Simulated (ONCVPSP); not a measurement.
# Pseudopotential generation for Gd: ONCV, PBE

Task: generate the file, and judge it by its errors in other configurations, its logarithmic derivatives, its ghosts and its cutoff.

The numbers are computed with ONCVPSP 4.0.1.1 (patched build) (PBE, scalar-relativistic, spin-unpolarised reference atom).

## Step 1: The atom and the settings

The settings as typed:

```
element                 : gadolinium (Gd, Z = 64)
type                    : optimised norm-conserving Vanderbilt (ONCV)
frozen core             : [Kr] 4d10
valence charge          : 18
reference configuration : 4f7 5s2 5p6 (charge +3)
partial waves           : 5s: rc 2.36 bohr, ncon 3, nbas 7, qcut 6.7 1/bohr, 2 projectors, debl 2.6 Ha; 5p: rc 1.70 bohr, ncon 4, nbas 8, qcut 5.1 1/bohr, 2 projectors, debl 1.1 Ha; d scattering state at 0.37 Ha: rc 1.90 bohr, ncon 4, nbas 8, qcut 5 1/bohr, 1 projector; 4f: rc 1.50 bohr, ncon 4, nbas 9, qcut 11.4 1/bohr, 3 projectors, debl 2.9 Ha
local potential         : polynomial inside 1.05 bohr (lpopt 5, dvloc0 6 Ha)
core correction         : not asked for
```

The outer shells as boxes (Hund's rule for the drawing; the calculation is spin-unpolarised):

```
[Kr] core
4d [↑↓][↑↓][↑↓][↑↓][↑↓]
4f [↑ ][↑ ][↑ ][↑ ][↑ ][↑ ][↑ ]
5s [↑↓]
5p [↑↓][↑↓][↑↓]
```

The nodes and maxima of the atom's own shells, from an earlier all-electron run, set the scale for the radii.

All-electron outer shells of the reference configuration (PBE, scalar-relativistic, ld1.x):

| shell | level (eV) | outermost node (bohr) | outermost maximum (bohr) |
| --- | --- | --- | --- |
| 5p | -51.84 | 0.70 | 1.35 |
| 4f | -33.70 | – | 0.56 |
| 5d | -24.69 | 0.79 | 1.81 |
| 6s | -22.53 | 1.56 | 2.87 |
| 6p | -17.14 | 1.81 | 3.37 |

## Step 2: Generation

Contents of Gd.dat:

```
# ATOM AND REFERENCE CONFIGURATION
# atsym  z   nc   nv     iexc    psfile
  Gd 64.00    9    3        4      upf
#
#   n    l    f
    1    0    2.00
    2    0    2.00
    2    1    6.00
    3    0    2.00
    3    1    6.00
    3    2   10.00
    4    0    2.00
    4    1    6.00
    4    2   10.00
    4    3    7.00
    5    0    2.00
    5    1    6.00
#
# PSEUDOPOTENTIAL AND OPTIMIZATION
# lmax
    3
#
#   l,   rc,      ep,       ncon, nbas, qcut
    0    2.36    0.00    3    7    6.70
    1    1.70    0.00    4    8    5.10
    2    1.90    0.37    4    8    5.00
    3    1.50    0.00    4    9   11.40
#
# LOCAL POTENTIAL
# lloc, lpopt,  rc(5),   dvloc0
    4    5    1.05    6.00
#
# VANDERBILT-KLEINMAN-BYLANDER PROJECTORs
# l, nproj, debl
    0    2    2.60
    1    2    1.10
    2    1    2.70
    3    3    2.90
#
# MODEL CORE CHARGE
# icmod, fcfact, rcfact
    0    0.00    0.00
#
# LOG DERIVATIVE ANALYSIS
# epsh1, epsh2, depsh
   -4.00    5.00    0.02
#
# OUTPUT GRID
# rlmax, drl
    6.00    0.01
#
# TEST CONFIGURATIONS
# ncnf
    4
# nvcnf
#   n    l    f
    5
    4    3    7.00
    5    0    2.00
    5    1    6.00
    5    2    1.00
    6    0    2.00
#
    5
    4    3    7.00
    5    0    2.00
    5    1    6.00
    5    2    1.00
    6    0    1.00
#
    4
    4    3    7.00
    5    0    2.00
    5    1    6.00
    5    2    1.00
#
    6
    4    3    7.00
    5    0    2.00
    5    1    6.00
    5    2    1.00
    6    0    1.00
    6    1    1.00
#
```

Command:

```
$ oncvpsp.x < Gd.dat > Gd.out
```

What the program wrote to Gd.out (without the consistency checks and plot data):

```text
ONCVPSP  (Optimized Norm-Conservinng Vanderbilt PSeudopotential)
scalar-relativistic version 4.0.1.1, modified

#   n    l    f        energy (Ha)
    1    0    2.00    -1.8422500E+03
    2    0    2.00    -3.0495189E+02
    2    1    6.00    -2.7145758E+02
    3    0    2.00    -6.8320498E+01
    3    1    6.00    -5.7946069E+01
    3    2   10.00    -4.4259347E+01
    4    0    2.00    -1.4496768E+01
    4    1    6.00    -1.1077870E+01
    4    2   10.00    -6.3498277E+00
    4    3    7.00    -1.2382899E+00
    5    0    2.00    -2.7444802E+00
    5    1    6.00    -1.9052325E+00

Reference configufation results
  iterations    24
  all-electron total energy (Ha)   -1.12697019D+04

Begin loop to  construct optimized pseudo wave functions
and semi-local pseudopoentials for all angular momenta

WARNING wellstate: moderately localized bound state found for n= 6 l=  0
WARNING scattering state with energy  0.05000000
WARNING will be used for the first projector

   Wellstate for l =  0  n =  7
     eigenvalue =   0.0500
     asymptotic potential =   0.5500
     half-point radius =  3.6746

Calculating optimized projector #   1

 for l=   0

    Fraction of norm inside rc  0.978784
    Optimizing pswf for qcut=   6.70 a_B^-1,  ecut=  22.46 Ha
    Residual kinetic energy error=  1.02D-08 Ha

    Energy error per electron        Cutoff
         Ha          eV             Ha
         0.01000     0.27211        9.37
         0.00100     0.02721       12.79
         0.00010     0.00272       15.47
         0.00001     0.00027       17.73

Calculating optimized projector #   2

 for l=   0

    Fraction of norm inside rc  0.110600
    Optimizing pswf for qcut=   6.70 a_B^-1,  ecut=  22.46 Ha
    Residual kinetic energy error=  7.07D-09 Ha

    Energy error per electron        Cutoff
         Ha          eV             Ha
         0.01000     0.27211        8.29
         0.00100     0.02721       12.56
         0.00010     0.00272       15.46
         0.00001     0.00027       17.79

WARNING wellstate: negative energy specified for n= 6 l=  1
WARNING scattering state with energy  0.25000000
WARNING will be used for the first projector

   Wellstate for l =  1  n =  7
     eigenvalue =   0.2500
     asymptotic potential =   0.7500
     half-point radius =  3.9683

Calculating optimized projector #   1

 for l=   1

    Fraction of norm inside rc  0.671431
    Optimizing pswf for qcut=   5.11 a_B^-1,  ecut=  13.06 Ha
    Residual kinetic energy error=  2.07D-03 Ha

    Energy error per electron        Cutoff
         Ha          eV             Ha
         0.01000     0.27211        6.96
         0.00100     0.02721       21.96
         0.00010     0.00272       66.30
         0.00001     0.00027       77.55

Calculating optimized projector #   2

 for l=   1

    Fraction of norm inside rc  0.044034
    Optimizing pswf for qcut=   5.11 a_B^-1,  ecut=  13.06 Ha
    Residual kinetic energy error=  1.02D-03 Ha

    Energy error per electron        Cutoff
         Ha          eV             Ha
         0.01000     0.27211        5.18
         0.00100     0.02721       13.14
         0.00010     0.00272       27.53
         0.00001     0.00027       66.31

WARNING wellstate: moderately localized bound state found for n= 5 l=  2
WARNING scattering state with energy  0.05000000
WARNING will be used for the first projector

   Wellstate for l =  2  n =  6
     eigenvalue =   0.0500
     asymptotic potential =   0.5500
     half-point radius =  3.0303

Calculating optimized projector #   1

 for l=   2

    Fraction of norm inside rc  0.122099
    Optimizing pswf for qcut=   5.00 a_B^-1,  ecut=  12.50 Ha
    Residual kinetic energy error=  1.92D-05 Ha

    Energy error per electron        Cutoff
         Ha          eV             Ha
         0.01000     0.27211        6.41
         0.00100     0.02721        8.71
         0.00010     0.00272       10.85
         0.00001     0.00027       23.44

   Wellstate for l =  3  n =  6
     eigenvalue =   1.6617
     asymptotic potential =   2.1617
     half-point radius =  2.8267

   Wellstate for l =  3  n =  7
     eigenvalue =   4.5617
     asymptotic potential =   5.0617
     half-point radius =  2.6668

Calculating optimized projector #   1

 for l=   3

    Fraction of norm inside rc  0.911309
    Optimizing pswf for qcut=  11.40 a_B^-1,  ecut=  64.93 Ha
    Residual kinetic energy error=  1.99D-05 Ha

    Energy error per electron        Cutoff
         Ha          eV             Ha
         0.01000     0.27211       49.91
         0.00100     0.02721       56.19
         0.00010     0.00272       61.41
         0.00001     0.00027       89.86

Calculating optimized projector #   2

 for l=   3

    Fraction of norm inside rc  0.074331
    Optimizing pswf for qcut=  11.40 a_B^-1,  ecut=  64.93 Ha
    Residual kinetic energy error=  6.77D-05 Ha

    Energy error per electron        Cutoff
         Ha          eV             Ha
         0.01000     0.27211       48.73
         0.00100     0.02721       56.95
         0.00010     0.00272       64.09
         0.00001     0.00027      145.11

Calculating optimized projector #   3

 for l=   3

    Fraction of norm inside rc  0.075158
    Optimizing pswf for qcut=  11.40 a_B^-1,  ecut=  64.93 Ha
    Residual kinetic energy error=  4.89D-04 Ha

    Energy error per electron        Cutoff
         Ha          eV             Ha
         0.01000     0.27211       54.39
         0.00100     0.02721       62.67
         0.00010     0.00272       85.33
         0.00001     0.00027      164.69

Construct Vanderbilt / Kleinmman-Bylander projectors

B matrix Hermiticity error, ll=   0
   1   2   -2.4108E-04

  Orthonormal projector coefficients  1.0999E+01  1.3411E+00

B matrix Hermiticity error, ll=   1
   1   2   -1.7927E-04

  Orthonormal projector coefficients  9.2691E+00  1.7866E+00

B matrix Hermiticity error, ll=   3
   1   2   -3.9482E-04
   1   3    5.7390E-04
   2   3    1.6311E-04

  Orthonormal projector coefficients -1.7042E+01 -9.6161E+00 -2.7121E+00

Pseudoatom total energy -105.305748

Diagnostic tests using Vanderbilt-Kleinman-Bylander pseudopotentials
  1 or more projectors used as specified by nproj input data

   l    rcore       rmatch      e in        delta e   norm test  slope test

   0   2.3688052   2.4407273  -2.7444802  -0.0000006   1.0000963   1.0000842
   0   2.3688052   2.4407273   0.0500000   0.0000141   1.0000757   1.0000757

   1   1.7046704   1.7564278  -1.9052325  -0.0000085   1.0000998   1.0001190
   1   1.7046704   1.7564278   0.2500000   0.0000061   1.0003761   1.0003761

   2   1.9098622   1.9678498   0.0500000   0.0000023   1.0000022   1.0000022

   3   1.5034286   1.5490760  -1.2382899  -0.0000015   1.0002779   1.0002847
   3   1.5034286   1.5490760   1.6617101   0.0001018   1.0003244   1.0003244
   3   1.5034286   1.5490760   4.5617101   0.0000593   1.0005018   1.0005018

 Testing for bound ghosts
   n   l    E NL Schr. Eq   E Basis Diag.   E Cutoff

   1   0       -2.744481       -2.744400     34.11

   2   1       -1.905241       -1.905149    104.10

   3   2       -0.913647       -0.911677     72.18

   4   3       -1.238291       -1.238102    270.55

 Testing for highly-localized positive-energy ghosts
       l    <radius>/rc     E Basis Diag.   E Cutoff

       0        0.159562       -1.104915     34.11  WARNING - GHOST(+)

       1        0.745507        5.669997    104.10  WARNING - GHOST(+)

Test configuration 0

   n   l     f        eae           eps        diff
   1   0  2.0000-1842.24999228
   2   0  2.0000 -304.95189397
   2   1  6.0000 -271.45758291
   3   0  2.0000  -68.32049806
   3   1  6.0000  -57.94606881
   3   2 10.0000  -44.25934706
   4   0  2.0000  -14.49676832
   4   1  6.0000  -11.07786951
   4   2 10.0000   -6.34982770
   4   3  7.0000   -1.23828992   -1.23829147   -1.54D-06
   5   0  2.0000   -2.74448018   -2.74448076   -5.74D-07
   5   1  6.0000   -1.90523253   -1.90524105   -8.52D-06

    Total energies and differences
      AE_ref= -1.12697019D+04  AE_tst= -1.12697019D+04  dif=  0.00D+00
      PS_ref= -1.05305748D+02  PS_tst= -1.05305748D+02  dif= -1.29D-11
      PSP excitation error=  1.29D-11

Test configuration 1

psatom: WARNING lschvkbb convergence error n,l,iter=   3   2  51
ea(ii),et,emin,emax -1.298227E-01 -1.168404E-01 -1.168404E-01 -1.168404E-01
run_config: WARNING for fully non-local PS atom, stg. 2
 WARNING no output for configuration 2

Test configuration 2

   n   l     f        eae           eps        diff
   1   0  2.0000-1841.55764028
   2   0  2.0000 -304.25927841
   2   1  6.0000 -270.76474124
   3   0  2.0000  -67.63334664
   3   1  6.0000  -57.25884306
   3   2 10.0000  -43.57134549
   4   0  2.0000  -13.80953925
   4   1  6.0000  -10.39020297
   4   2 10.0000   -5.66145858
   4   3  7.0000   -0.55235424   -0.54400567    8.35D-03
   5   0  2.0000   -2.06090639   -2.05699457    3.91D-03
   5   1  6.0000   -1.23463532   -1.23135997    3.28D-03
   5   2  1.0000   -0.30882791   -0.31228676   -3.46D-03
   6   0  1.0000   -0.34088189   -0.33830629    2.58D-03

    Total energies and differences
      AE_ref= -1.12697019D+04  AE_tst= -1.12708755D+04  dif= -1.17D+00
      PS_ref= -1.05305748D+02  PS_tst= -1.06483361D+02  dif= -1.18D+00
      PSP excitation error=  4.03D-03

Test configuration 3

   n   l     f        eae           eps        diff
   1   0  2.0000-1841.83372001
   2   0  2.0000 -304.53364645
   2   1  6.0000 -271.03922720
   3   0  2.0000  -67.90680933
   3   1  6.0000  -57.53232382
   3   2 10.0000  -43.84486862
   4   0  2.0000  -14.08317225
   4   1  6.0000  -10.66389317
   4   2 10.0000   -5.93516214
   4   3  7.0000   -0.82556784   -0.82591766   -3.50D-04
   5   0  2.0000   -2.33421192   -2.33485528   -6.43D-04
   5   1  6.0000   -1.50610298   -1.50567959    4.23D-04
   5   2  1.0000   -0.55777293   -0.56286460   -5.09D-03

    Total energies and differences
      AE_ref= -1.12697019D+04  AE_tst= -1.12704308D+04  dif= -7.29D-01
      PS_ref= -1.05305748D+02  PS_tst= -1.06040629D+02  dif= -7.35D-01
      PSP excitation error=  5.96D-03

Test configuration 4

psatom: WARNING lschvkbb convergence error n,l,iter=   3   1  52
ea(ii),et,emin,emax -8.524952E-02 -7.672457E-02 -7.672457E-02 -7.672457E-02
run_config: WARNING for fully non-local PS atom, stg. 2
 WARNING no output for configuration 5
```

Run time: 6 s. Hardware: 1 thread of Neoverse-V2, shared host.

The projector energies used in the s channel were -2.744, 0.050 Ha; the program set a typed value aside. The projector energies used in the p channel were -1.905, 0.250 Ha; the program set a typed value aside. The projector energies used in the d channel were 0.050 Ha; the program set a typed value aside.

All-electron and pseudo partial waves u(r) = r·R(r), from the program's wave files:

| r (bohr) | 5s AE | 5s PS |
| --- | --- | --- |
| 0.118 | 0.1030 | 0.0854 |
| 0.236 | 0.2215 | 0.1783 |
| 0.354 | -0.3955 | 0.2836 |
| 0.472 | -0.5373 | 0.4019 |
| 0.590 | -0.2349 | 0.5288 |
| 0.708 | 0.2014 | 0.6556 |
| 0.826 | 0.5829 | 0.7710 |
| 0.944 | 0.8445 | 0.8636 |
| 1.062 | 0.9865 | 0.9246 |
| 1.180 | 1.0330 | 0.9494 |
| 1.298 | 1.0117 | 0.9379 |
| 1.416 | 0.9472 | 0.8947 |
| 1.534 | 0.8588 | 0.8270 |
| 1.652 | 0.7602 | 0.7438 |
| 1.770 | 0.6605 | 0.6534 |
| 1.888 | 0.5655 | 0.5631 |
| 2.006 | 0.4784 | 0.4779 |
| 2.124 | 0.4009 | 0.4009 |
| 2.242 | 0.3333 | 0.3333 |
| 2.360 | 0.2752 | 0.2752 |
| 2.478 | 0.2260 | 0.2260 |
| 2.596 | 0.1848 | 0.1847 |
| 2.714 | 0.1504 | 0.1504 |
| 2.832 | 0.1220 | 0.1219 |
| 2.950 | 0.0986 | 0.0986 |
| 3.068 | 0.0794 | 0.0794 |

## Step 3: The configuration tests of the same run

2 tests gave no usable energy difference (4f7 5s2 5p6 5d1 6s2; 4f7 5s2 5p6 5d1 6s1 6p1).

Excitation and ionisation energies from 4f7 5s2 5p6, with the error of the potential.

```tsv
valence configuration	charge	ΔE all-electron (eV)	error AE − PS (meV)
4f7 5s2 5p6 5d1 6s1	+1	-31.935	+110
4f7 5s2 5p6 5d1	+2	-19.835	+162
```

## Step 4: Scattering by logarithmic derivatives

Taken from the files of the generation run. The phase is arctan(r·R′/R) of the radial function R, unwrapped, with energies in Ha. A pole is an energy at which the radial function vanishes at the test radius. The pseudo phase is shifted by a multiple of π to meet the all-electron one at the reference energy. Levels narrower than the energy grid can be missing from the poles. The last column is the largest difference on the grid between −0.5 and +0.5 Ha.

```tsv
channel	radius (bohr)	reference (Ha)	poles AE	poles PS	window around the reference with phases within 0.05 rad (Ha)	largest difference near zero (rad)
s	2.40	-2.74	-2.63, 1.84	-2.63, -1.10, 1.83	below -1.1	3.142
p	1.73	-1.91	-0.26	-0.26	below 3.0	0.000
d	1.93	0.05	0.87	0.84	-1.3 to 2.0	0.002
f	1.52	-1.24	-0.89	-0.89	the whole range	0.000
```

Phases (rad) along the scan:

```csv
E (Ha),s AE,s PS,d AE,d PS
-3.98,1.312,1.312,1.278,1.273
-3.50,1.238,1.238,1.236,1.229
-3.02,0.798,0.797,1.173,1.164
-2.54,-1.644,-1.644,1.067,1.053
-2.06,-1.826,-1.826,0.855,0.830
-1.58,-1.982,-1.983,0.326,0.276
-1.10,-2.311,-5.185,-0.628,-0.659
-0.62,-3.330,-6.469,-1.156,-1.162
-0.14,-4.202,-7.343,-1.372,-1.372
0.34,-4.470,-7.612,-1.486,-1.487
0.82,-4.587,-7.729,-1.563,-1.567
1.30,-4.657,-7.798,-1.626,-1.638
1.78,-4.707,-7.849,-1.689,-1.720
2.26,-4.751,-7.893,-1.764,-1.857
2.74,-4.798,-7.941,-1.877,-2.284
3.22,-4.858,-8.004,-2.104,-3.914
3.70,-4.960,-8.116,-2.759,-4.442
4.18,-5.225,-8.451,-3.849,-4.588
4.66,-6.458,-9.974,-4.282,-4.665
```

## Step 5: Convergence and ghost test

From the same output: the cutoffs (Ha) at which the residual kinetic energy of the hardest occupied pseudo-wave falls to 1 and 0.1 mHa per electron are 56 Ha and 66 Ha.

The program's own ghost test: no bound ghost flagged; GHOST(+) flagged for s at -30.1 eV, p at 154.3 eV.

Cutoff (Ha) at which the first wave of each channel reaches a given error (Ha per electron):

```csv
error,s,p,d,f
1.0e-02,9.4,7.0,6.4,49.9
3.2e-03,11.2,11.9,7.6,53.2
1.0e-03,12.8,22.0,8.7,56.2
3.2e-04,14.2,56.3,9.7,58.7
1.0e-04,15.5,66.3,10.9,61.4
3.2e-05,16.6,72.1,12.0,64.5
1.0e-05,17.7,77.6,23.4,89.9
```

## Step 6: Summary of results

| quantity | value |
| --- | --- |
| cutoffs for 1 and 0.1 mHa per electron, occupied waves | 56 Ha and 66 Ha |
| bound ghosts | none below the valence levels; a pole at negative energy in s is suspect |
| GHOST(+) flags | s at -30 eV, p at 154 eV |
| largest test error (AE − PS) | +162 meV, for 4f7 5s2 5p6 5d1 (2 tests unsolved) |
| largest phase difference near zero energy, channels read | 3.142 rad |
| projector energies reset by the program | s: -2.744, 0.050 Ha; p: -1.905, 0.250 Ha; d: 0.050 Ha |

By total energies transferability is poor: the largest error is 162 meV on 19.8 eV, for 4f7 5s2 5p6 5d1. Of the tests 2 gave no usable energy difference, which is a warning in itself. By its cutoff, 56 Ha for the looser tolerance, it is hard. At the looser tolerance the 4f wave is the slowest; 5p needs 22 Ha. The ghost test, which looks below the valence levels, finds nothing, but the pseudo curve has an extra pole at negative energy (s at -1.10 Ha): a spurious bound state among the atom's levels is likely, and the file can't be cleared. Near zero energy the largest phase difference among the channels read is 3.14 rad, in the s channel (at the energies tabulated). A step near π is an extra or missing state, not a misfit of shape. The pseudo curves have a pole with no partner nearby in the atom's: s at -1.10 Ha. The program also flags highly localised states, GHOST(+) (s, p). These are tests on the free atom; a crystal test is still owed.
